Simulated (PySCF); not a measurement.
**GeF2 (SMILES [F][Ge][F]) at B3LYP/STO-3G**

Aim: the vertical ionisation energy of GeF2 at B3LYP/STO-3G, from 2 runs. The job is set up through a Python script.

The calculation is run with PySCF 2.14.0.

6 further runs of the same task are left out: 6 set aside as unsound or not needed.

## (1) The structure to begin with

The species is GeF2 (3 atoms), meant as a singlet with charge 0. As SMILES, `[F][Ge][F]`. The shape comes from GFN2-xTB, which is rough for such elements, and wasn't checked as a minimum.

Bond lengths: Ge1–F2 1.800 Å, Ge1–F3 1.798 Å. Angles: F2–Ge1–F3 94.7°.

## (2) A single-point energy at B3LYP/STO-3G

The input, input.py:

```python
# GeF2
from pyscf import gto, dft

system = gto.M(
    atom='Ge 0.004500 -0.007920 -0.812340; F 1.320810 -0.018750 0.415140; F -1.325320 0.026670 0.397200',
    verbose=4,
    max_memory=1860,
    basis='sto-3g',
)

myscf = dft.RKS(system)
myscf.xc = 'b3lyp'
myscf.grids.level = 5
myscf.conv_tol = 1e-10
myscf.kernel()
if not myscf.converged:
    myscf = myscf.newton().run(myscf.mo_coeff, myscf.mo_occ)

e_tot = myscf.e_tot
print('Final energy', e_tot)
```

Launch:

```console
OMP_NUM_THREADS=1 python input.py
```

The program printed:

```text
PySCF version 2.14.0

[INPUT] num. atoms = 3
[INPUT] num. electrons = 50
[INPUT] charge = 0
[INPUT] spin (= nelec alpha-beta = 2S) = 0
[INPUT] symmetry False subgroup None
[INPUT] Mole.unit = angstrom
[INPUT] Symbol           X                Y                Z      unit          X                Y                Z       unit  Magmom
[INPUT]  1 Ge     0.004500000000  -0.007920000000  -0.812340000000 AA    0.008503767561  -0.014966630907  -1.535100120029 Bohr   0.0
[INPUT]  2 F      1.320810000000  -0.018750000000   0.415140000000 AA    2.495969162587  -0.035432364836   0.784500903352 Bohr   0.0
[INPUT]  3 F     -1.325320000000   0.026670000000   0.397200000000 AA   -2.504491827409   0.050398995742   0.750599216677 Bohr   0.0

nuclear repulsion = 185.635829658729
number of shells = 14
number of NR pGTOs = 84
number of NR cGTOs = 28
basis = sto-3g
ecp = {}

[... 53 lines left out ...]
converged SCF energy = -2249.78751127517
Final energy -2249.787511275174
```

Run time: 1.6 s. Hardware: 1 thread of AMD EPYC 9R45 (Zen 5), shared host; peak memory 0.23 GiB.

## (3) The doublet cation, same level

The input, job.py:

```python
from pyscf import gto, dft

mol = gto.Mole()
mol.atom = '''
Ge     0.008504    -0.014967    -1.535100
F      2.495969    -0.035432     0.784501
F     -2.504492     0.050399     0.750599
'''
mol.max_memory = 1860
mol.unit = 'bohr'
mol.verbose = 3
mol.spin = 1
mol.basis = 'sto-3g'
mol.charge = 1
mol.build()

calc0 = dft.UKS(mol)
calc0.xc = 'b3lyp'
calc0.conv_tol = 1e-10
calc0.grids.level = 5
calc0.kernel()
if not calc0.converged:
    calc0 = calc0.newton().run(calc0.mo_coeff, calc0.mo_occ)

e_final = calc0.e_tot
print(f'total energy: {e_final:.8f} hartree')
```

Launch:

```console
OMP_NUM_THREADS=1 python job.py
```

The program printed:

```text
converged SCF energy = -2249.51956104219  <S^2> = 0.75960304  2S+1 = 2.0095801
total energy: -2249.51956104 hartree
```

Wall time 3 s (1 thread of AMD EPYC 9R45 (Zen 5), shared host); peak memory 0.24 GiB.

## (4) What came out

Level: B3LYP/STO-3G.

| quantity | value |
| --- | --- |
| singlet GeF2: total energy | -2249.78751 Eh |
| singlet GeF2: dipole moment | 0.23 D |
| singlet GeF2: HOMO energy | -3.05 eV |
| singlet GeF2: LUMO energy | 1.30 eV |
| singlet GeF2: HOMO–LUMO gap | 4.35 eV |
| doublet cation: total energy | -2249.51956 Eh |
| doublet cation: HOMO energy (highest over α and β) | -14.08 eV |
| doublet cation: LUMO energy (lowest over α and β) | -11.01 eV |
| doublet cation: ⟨S²⟩ | 0.760 |
| vertical ionisation energy (to the doublet cation) | 7.291 eV |

Removing an electron at fixed nuclei costs 7.29 eV (704 kJ/mol). −ε(HOMO) before ionisation, 3.05 eV, is 4.24 eV below this ionisation energy. In a minimal basis such a difference can be off by several eV, whatever the method. Mulliken charges (singlet GeF2) run from -0.19 on F2 to +0.38 on Ge1. Mulliken charges (doublet cation) run from +0.00 on F3 to +0.99 on Ge1; they depend strongly on the basis.
